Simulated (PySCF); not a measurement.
# C2H6Se: NMR shieldings, spin-spin couplings, relativistic core levels, part 2 of 2

PySCF 2.14.0. Atoms count from 0. Earlier steps stand in the parts before.

### 8 NMR shieldings: PBE0/pcJ-1 Se:dyall-v2z, spin-free

The job: settings as JSON, then the geometry in Å.

```
{"job": {"kind": "hnmr", "xc": "PBE0", "basis": {"default": "pcJ-1", "Se": "dyall-v2z"}, "rel": "sf"}, "charge": 0, "multiplicity": 1}
C      1.203069     0.594391     0.611068
Se     0.206224     0.659899    -1.052210
C     -1.187987    -0.588637    -0.540476
H      1.573625    -0.422091     0.804830
H      2.060524     1.272383     0.501595
H      0.582763     0.936145     1.451569
H     -0.763437    -1.576954    -0.314775
H     -1.870739    -0.680387    -1.396298
H     -1.749921    -0.212846     0.326079
```

Level: PBE0/pcJ-1 Se:dyall-v2z GIAO NMR shielding, spin-free X2C, Gaussian nuclei, gas phase.

The program printed:

```text
spin-free SCF
coarse grid: 32528 points
cycle   1  E = -2509.3726642775  dE = -1.015e-01  |g| = 2.996e-01  |ddm| = 2.265e+00
cycle   2  E = -2509.3756760145  dE = -3.012e-03  |g| = 2.238e-01  |ddm| = 4.214e-01
cycle   3  E = -2509.3866957106  dE = -1.102e-02  |g| = 6.979e-02  |ddm| = 1.941e-01
cycle   4  E = -2509.3878410296  dE = -1.145e-03  |g| = 1.970e-02  |ddm| = 7.464e-02
cycle   5  E = -2509.3879495574  dE = -1.085e-04  |g| = 7.414e-03  |ddm| = 2.724e-02
cycle   6  E = -2509.3879524452  dE = -2.888e-06  |g| = 5.081e-04  |ddm| = 2.595e-03
final grid: 67728 points
cycle   7  E = -2509.3880543930  dE = -1.727e-07  |g| = 7.554e-04  |ddm| = 1.721e-03
cycle   8  E = -2509.3880543421  dE =  5.085e-08  |g| = 6.932e-04  |ddm| = 1.029e-03
cycle   9  E = -2509.3880544560  dE = -1.139e-07  |g| = 2.153e-04  |ddm| = 7.127e-04
cycle  10  E = -2509.3880544639  dE = -7.872e-09  |g| = 4.651e-05  |ddm| = 1.142e-04
converged SCF energy = -2509.3880544639
check of the scalar solution
cycle   1  E = -2509.3880544638  dE = -2.509e+03  |FDS-SDF| = 4.651e-05
cycle   2  E = -2509.3880544639  dE = -4.729e-11  |FDS-SDF| = 3.789e-05
converged, E = -2509.3880544639

Field gradients (au) and densities at the nuclei (bohr^-3)
atom        Vxx        Vyy        Vzz        centre      nuclear mean
  0 C     -0.0998    -0.1143     0.2141        125.763        125.760
  1 Se     1.8615     5.1986    -7.0600      36600.752      36552.504
  2 C     -0.0998    -0.1143     0.2141        125.763        125.760
  3 H     -0.1398    -0.1461     0.2859          0.471          0.471
  4 H     -0.1378    -0.1495     0.2873          0.469          0.469
  5 H     -0.1398    -0.1461     0.2859          0.471          0.471
  6 H     -0.1398    -0.1461     0.2860          0.471          0.471
  7 H     -0.1377    -0.1495     0.2872          0.469          0.469
  8 H     -0.1399    -0.1461     0.2860          0.471          0.471
without picture change
  1 Se                          -7.2864                     58352.362

Core orbital energies (eV)
atom   shell        mean    spread
  1 Se 1s       -12550.679   0.000
  1 Se 2s        -1626.843   0.000
  1 Se 3s         -221.412   0.000
  1 Se 4s          -20.099   0.000
  1 Se 2p        -1429.595   0.113
  1 Se 3p         -159.122   0.395
  1 Se 3d          -56.208   0.401

Shielding tensors (ppm)
atom      isotropic    diamagn.    paramagn.     s11        s22        s33       span
  0 C       167.44      249.71      -82.26     150.15     164.67     187.51      37.36
  1 Se     1770.23     3010.89    -1240.65    1539.66    1542.43    2228.62     688.96
  2 C       167.45      249.73      -82.28     150.14     164.68     187.52      37.37
  3 H        29.52       29.52        0.00      23.86      27.08      37.62      13.76
  4 H        29.86       28.96        0.90      24.37      26.43      38.77      14.40
  5 H        29.53       29.52        0.01      23.88      27.09      37.63      13.74
  6 H        29.53       29.55       -0.02      23.88      27.09      37.63      13.75
  7 H        29.86       28.98        0.88      24.37      26.43      38.77      14.40
  8 H        29.53       29.54       -0.01      23.87      27.09      37.63      13.76
```

Wall time 14 s (1 thread of Intel Xeon Gold 6455B, shared host); peak memory 0.97 GiB.

### 9 Spin-spin couplings: PBE0/pcJ-1 Se:dyall-v2z, spin-free

Settings changed since step 8:

```diff
@@ -1,2 +1,2 @@
-{"job": {"kind": "hnmr", "xc": "PBE0", "basis": {"default": "pcJ-1", "Se": "dyall-v2z"}, "rel": "sf"}, "charge": 0, "multiplicity": 1}
+{"job": {"kind": "hj", "xc": "PBE0", "basis": {"default": "pcJ-1", "Se": "dyall-v2z"}, "rel": "sf", "atoms": [1]}, "charge": 0, "multiplicity": 1}
 C      1.203069     0.594391     0.611068
```

Level: PBE0/pcJ-1 Se:dyall-v2z indirect spin-spin coupling, X2C without spin-orbit coupling, Gaussian nuclei, gas phase.

The program printed:

```text
spin-free SCF
coarse grid: 32528 points
cycle   1  E = -2509.3726642775  dE = -1.015e-01  |g| = 2.996e-01  |ddm| = 2.265e+00
cycle   2  E = -2509.3756760145  dE = -3.012e-03  |g| = 2.238e-01  |ddm| = 4.214e-01
cycle   3  E = -2509.3866957106  dE = -1.102e-02  |g| = 6.979e-02  |ddm| = 1.941e-01
cycle   4  E = -2509.3878410296  dE = -1.145e-03  |g| = 1.970e-02  |ddm| = 7.464e-02
cycle   5  E = -2509.3879495574  dE = -1.085e-04  |g| = 7.414e-03  |ddm| = 2.724e-02
cycle   6  E = -2509.3879524452  dE = -2.888e-06  |g| = 5.081e-04  |ddm| = 2.595e-03
final grid: 67728 points
cycle   7  E = -2509.3880543930  dE = -1.727e-07  |g| = 7.554e-04  |ddm| = 1.721e-03
cycle   8  E = -2509.3880543421  dE =  5.085e-08  |g| = 6.932e-04  |ddm| = 1.029e-03
cycle   9  E = -2509.3880544560  dE = -1.139e-07  |g| = 2.153e-04  |ddm| = 7.127e-04
cycle  10  E = -2509.3880544639  dE = -7.872e-09  |g| = 4.651e-05  |ddm| = 1.142e-04
converged SCF energy = -2509.3880544639
two-component SCF
cycle   1  E = -2509.3880544638  dE = -2.509e+03  |FDS-SDF| = 4.651e-05
cycle   2  E = -2509.3880544638  dE = -4.411e-11  |FDS-SDF| = 3.789e-05
converged, E = -2509.3880544638

Indirect spin-spin couplings
  i        j     bonds      J/Hz   K/1e19 T2/J   anisotropy/Hz
  1  77Se   0  13C    1      -95.80     -165.53       119.4
  1  77Se   2  13C    1      -95.79     -165.50       119.4
  1  77Se   3   1H    2        4.04        1.76       -21.5
  1  77Se   4   1H    2       43.62       18.96       -23.0
  1  77Se   5   1H    2        4.05        1.76       -21.4
  1  77Se   6   1H    2        4.04        1.75       -21.4
  1  77Se   7   1H    2       43.61       18.95       -23.0
  1  77Se   8   1H    2        4.04        1.75       -21.4
```

It took 25 s on 1 thread of Intel Xeon Gold 6455B, shared host; peak memory 0.77 GiB.

### 10 Relativistic core levels: PBE0/pcJ-1 Se:dyall-v2z, spin-free

Settings changed since step 9:

```diff
@@ -1,2 +1,2 @@
-{"job": {"kind": "hj", "xc": "PBE0", "basis": {"default": "pcJ-1", "Se": "dyall-v2z"}, "rel": "sf", "atoms": [1]}, "charge": 0, "multiplicity": 1}
+{"job": {"kind": "hxps", "xc": "PBE0", "basis": {"default": "pcJ-1", "Se": "dyall-v2z"}, "rel": "sf", "holes": [[1, "3d"]]}, "charge": 0, "multiplicity": 1}
 C      1.203069     0.594391     0.611068
```

Level: PBE0/pcJ-1 Se:dyall-v2z core ionisation, delta-SCF with one localised hole, spin-free X2C, Gaussian nuclei, gas phase.

The program printed:

```text
spin-free SCF
coarse grid: 32528 points
cycle   1  E = -2509.3726642775  dE = -1.015e-01  |g| = 2.996e-01  |ddm| = 2.265e+00
cycle   2  E = -2509.3756760145  dE = -3.012e-03  |g| = 2.238e-01  |ddm| = 4.214e-01
cycle   3  E = -2509.3866957106  dE = -1.102e-02  |g| = 6.979e-02  |ddm| = 1.941e-01
cycle   4  E = -2509.3878410296  dE = -1.145e-03  |g| = 1.970e-02  |ddm| = 7.464e-02
cycle   5  E = -2509.3879495574  dE = -1.085e-04  |g| = 7.414e-03  |ddm| = 2.724e-02
cycle   6  E = -2509.3879524452  dE = -2.888e-06  |g| = 5.081e-04  |ddm| = 2.595e-03
final grid: 67728 points
cycle   7  E = -2509.3880543930  dE = -1.727e-07  |g| = 7.554e-04  |ddm| = 1.721e-03
cycle   8  E = -2509.3880543421  dE =  5.085e-08  |g| = 6.932e-04  |ddm| = 1.029e-03
cycle   9  E = -2509.3880544560  dE = -1.139e-07  |g| = 2.153e-04  |ddm| = 7.127e-04
cycle  10  E = -2509.3880544639  dE = -7.872e-09  |g| = 4.651e-05  |ddm| = 1.142e-04
converged SCF energy = -2509.3880544639
two-component SCF
cycle   1  E = -2509.3880544638  dE = -2.509e+03  |FDS-SDF| = 4.651e-05
cycle   2  E = -2509.3880544638  dE = -4.411e-11  |FDS-SDF| = 3.789e-05
converged, E = -2509.3880544638

Field gradients (au) and densities at the nuclei (bohr^-3)
atom        Vxx        Vyy        Vzz        centre      nuclear mean
  0 C     -0.0998    -0.1143     0.2141        125.763        125.760
  1 Se     1.8615     5.1986    -7.0600      36600.752      36552.504
  2 C     -0.0998    -0.1143     0.2141        125.763        125.760
  3 H     -0.1398    -0.1461     0.2859          0.471          0.471
  4 H     -0.1378    -0.1495     0.2873          0.469          0.469
  5 H     -0.1398    -0.1461     0.2859          0.471          0.471
  6 H     -0.1398    -0.1461     0.2860          0.471          0.471
  7 H     -0.1377    -0.1495     0.2872          0.469          0.469
  8 H     -0.1399    -0.1461     0.2860          0.471          0.471
without picture change
  1 Se                          -7.2864                     58352.362

Core orbital energies (eV)
atom   shell        mean    spread
  1 Se 1s       -12550.679   0.000
  1 Se 2s        -1626.843   0.000
  1 Se 3s         -221.412   0.000
  1 Se 4s          -20.099   0.000
  1 Se 2p1/2     -1429.643   0.000
  1 Se 2p3/2     -1429.571   0.081
  1 Se 3p1/2      -159.290   0.000
  1 Se 3p3/2      -159.038   0.286
  1 Se 3d3/2       -56.406   0.013
  1 Se 3d5/2       -56.076   0.141

hole in 3d5/2 of atom 1
cycle   1  E = -2506.7962675525  dE = -2.507e+03  |FDS-SDF| = 2.087e+00
cycle   2  E = -2506.8555613181  dE = -5.929e-02  |FDS-SDF| = 2.234e+00
cycle   3  E = -2507.1414372549  dE = -2.859e-01  |FDS-SDF| = 1.254e-01
cycle   4  E = -2507.1429269553  dE = -1.490e-03  |FDS-SDF| = 5.445e-02
cycle   5  E = -2507.1436347119  dE = -7.078e-04  |FDS-SDF| = 7.492e-03
cycle   6  E = -2507.1436490098  dE = -1.430e-05  |FDS-SDF| = 1.294e-03
cycle   7  E = -2507.1436496108  dE = -6.010e-07  |FDS-SDF| = 3.218e-04
cycle   8  E = -2507.1436497023  dE = -9.148e-08  |FDS-SDF| = 1.234e-04
converged, E = -2507.1436497023

Core binding energies (eV)
atom   line    delta-SCF   -orbital   splitting
  1 Se 3d         61.128      56.21         -
```

It took 17 s on 1 thread of Intel Xeon Gold 6455B, shared host; peak memory 0.93 GiB.

### 11 Relativistic core levels: PBE0/pcJ-1 Se:dyall-v2z, non-relativistic

Settings changed since step 10:

```diff
@@ -1,2 +1,2 @@
-{"job": {"kind": "hxps", "xc": "PBE0", "basis": {"default": "pcJ-1", "Se": "dyall-v2z"}, "rel": "sf", "holes": [[1, "3d"]]}, "charge": 0, "multiplicity": 1}
+{"job": {"kind": "hxps", "xc": "PBE0", "basis": {"default": "pcJ-1", "Se": "dyall-v2z"}, "rel": "nr", "holes": [[1, "3d"]]}, "charge": 0, "multiplicity": 1}
 C      1.203069     0.594391     0.611068
```

Level: PBE0/pcJ-1 Se:dyall-v2z core ionisation, delta-SCF with one localised hole, non-relativistic, Gaussian nuclei, gas phase.

The program printed:

```text
non-relativistic SCF
coarse grid: 32528 points
cycle   1  E = -2480.9634431746  dE = -1.819e+01  |g| = 2.038e+00  |ddm| = 2.342e+00
cycle   2  E = -2480.9652954721  dE = -1.852e-03  |g| = 8.996e-01  |ddm| = 4.040e-01
cycle   3  E = -2480.9866596537  dE = -2.136e-02  |g| = 4.569e-01  |ddm| = 3.728e-01
cycle   4  E = -2481.0015699386  dE = -1.491e-02  |g| = 5.994e-02  |ddm| = 2.342e-01
cycle   5  E = -2481.0024481696  dE = -8.782e-04  |g| = 1.035e-02  |ddm| = 6.431e-02
cycle   6  E = -2481.0024707736  dE = -2.260e-05  |g| = 2.288e-03  |ddm| = 7.524e-03
cycle   7  E = -2481.0024718425  dE = -1.069e-06  |g| = 1.425e-04  |ddm| = 2.489e-03
final grid: 67728 points
cycle   8  E = -2481.0024416438  dE = -1.117e-07  |g| = 1.029e-04  |ddm| = 1.347e-03
cycle   9  E = -2481.0024416455  dE = -1.649e-09  |g| = 8.801e-05  |ddm| = 2.142e-04
converged SCF energy = -2481.0024416455
two-component SCF
cycle   1  E = -2481.0024416455  dE = -2.481e+03  |FDS-SDF| = 8.801e-05
cycle   2  E = -2481.0024416459  dE = -4.306e-10  |FDS-SDF| = 9.262e-05
cycle   3  E = -2481.0024416470  dE = -1.057e-09  |FDS-SDF| = 8.934e-06
converged, E = -2481.0024416470

Field gradients (au) and densities at the nuclei (bohr^-3)
atom        Vxx        Vyy        Vzz        centre      nuclear mean
  0 C     -0.0996    -0.1134     0.2131        125.188        125.186
  1 Se     1.6604     4.9806    -6.6410      26786.459      26766.084
  2 C     -0.0996    -0.1135     0.2131        125.188        125.186
  3 H     -0.1397    -0.1462     0.2859          0.471          0.471
  4 H     -0.1377    -0.1496     0.2873          0.469          0.469
  5 H     -0.1397    -0.1463     0.2860          0.471          0.471
  6 H     -0.1397    -0.1463     0.2860          0.471          0.471
  7 H     -0.1377    -0.1495     0.2872          0.469          0.469
  8 H     -0.1398    -0.1463     0.2860          0.471          0.471

Core orbital energies (eV)
atom   shell        mean    spread
  1 Se 1s       -12359.257   0.000
  1 Se 2s        -1582.653   0.000
  1 Se 3s         -214.114   0.000
  1 Se 4s          -19.712   0.000
  1 Se 2p1/2     -1419.645   0.000
  1 Se 2p3/2     -1419.572   0.080
  1 Se 3p1/2      -157.749   0.000
  1 Se 3p3/2      -157.495   0.280
  1 Se 3d3/2       -57.778   0.011
  1 Se 3d5/2       -57.455   0.142

hole in 3d5/2 of atom 1
cycle   1  E = -2478.3579016721  dE = -2.478e+03  |FDS-SDF| = 2.091e+00
cycle   2  E = -2478.4221024033  dE = -6.420e-02  |FDS-SDF| = 2.211e+00
cycle   3  E = -2478.7032020347  dE = -2.811e-01  |FDS-SDF| = 1.220e-01
cycle   4  E = -2478.7045887859  dE = -1.387e-03  |FDS-SDF| = 5.418e-02
cycle   5  E = -2478.7052914499  dE = -7.027e-04  |FDS-SDF| = 7.176e-03
cycle   6  E = -2478.7053045862  dE = -1.314e-05  |FDS-SDF| = 1.220e-03
cycle   7  E = -2478.7053051306  dE = -5.444e-07  |FDS-SDF| = 3.131e-04
cycle   8  E = -2478.7053052163  dE = -8.577e-08  |FDS-SDF| = 1.200e-04
converged, E = -2478.7053052163

Core binding energies (eV)
atom   line    delta-SCF   -orbital   splitting
  1 Se 3d         62.559      57.58         -
```

Run time: 15 s. Hardware: 1 thread of Intel Xeon Gold 6455B, shared host; peak memory 0.85 GiB.

### 12 Shieldings side by side

| run | Se1 | C2 | C0 | H7 | H4 | H5 | H6 | time |
| --- | --- | --- | --- | --- | --- | --- | --- | --- |
| step 3, PBE0/pcJ-1 Se:dyall-v2z, spin–orbit | 2044.5 | 179.2 | 179.2 | 29.7 | 29.7 | 29.4 | 29.4 | 37 s |
| step 6, PBE0/pcJ-1 Se:dyall-v2z, non-relativistic | 1783.3 | 168.9 | 168.9 | 29.9 | 29.9 | 29.6 | 29.6 | 13 s |
| step 8, PBE0/pcJ-1 Se:dyall-v2z, spin-free | 1770.2 | 167.4 | 167.4 | 29.9 | 29.9 | 29.5 | 29.5 | 14 s |

### 13 Outcome

What follows sums up all 2 parts.

| quantity | value |
| --- | --- |
| point group | C2v |
| rotational constants (main isotopes) | 11.43, 6.87, 4.54 GHz |
| energy from spin-orbit coupling (step 3, PBE0/pcJ-1 Se:dyall-v2z, spin–orbit) | -0.0644 Eh |
| shieldings (step 3, PBE0/pcJ-1 Se:dyall-v2z, spin–orbit) | C0 179.2, Se1 2044.5, C2 179.2 ppm |
| energy from spin-orbit coupling (step 4, PBE0/pcJ-1 Se:dyall-v2z, spin–orbit) | -0.0644 Eh |
| largest reduced coupling (step 4, PBE0/pcJ-1 Se:dyall-v2z, spin–orbit) | Se1–C2: J = -90.2 Hz, K = -156·10¹⁹ T²/J |
| Se1 3d5/2 binding energy (step 5, PBE0/pcJ-1 Se:dyall-v2z, spin–orbit) | 61.0 eV, 3d3/2 61.9 eV |
| energy from spin-orbit coupling (step 5, PBE0/pcJ-1 Se:dyall-v2z, spin–orbit) | -0.0644 Eh |
| shieldings (step 6, PBE0/pcJ-1 Se:dyall-v2z, non-relativistic) | C0 168.9, Se1 1783.3, C2 168.9 ppm |
| largest reduced coupling (step 7, PBE0/pcJ-1 Se:dyall-v2z, non-relativistic) | Se1–C2: J = -77.3 Hz, K = -134·10¹⁹ T²/J |
| shieldings (step 8, PBE0/pcJ-1 Se:dyall-v2z, spin-free) | C0 167.4, Se1 1770.2, C2 167.4 ppm |
| largest reduced coupling (step 9, PBE0/pcJ-1 Se:dyall-v2z, spin-free) | Se1–C0: J = -95.8 Hz, K = -166·10¹⁹ T²/J |
| Se1 3d binding energy (step 10, PBE0/pcJ-1 Se:dyall-v2z, spin-free) | 61.1 eV |
| Se1 3d binding energy (step 11, PBE0/pcJ-1 Se:dyall-v2z, non-relativistic) | 62.6 eV |

In words: Relaxing lowered the energy by 0.100 eV in 7 steps; the close pair that moved most is C2–H7, from 1.057 to 1.099 Å. No frequency check was run at this level, so the end point may be a saddle. In step 3, Se1 has the widest tensor, 714 ppm. Se1 moves most between the runs, by 274 ppm; the labels say what changes from run to run.
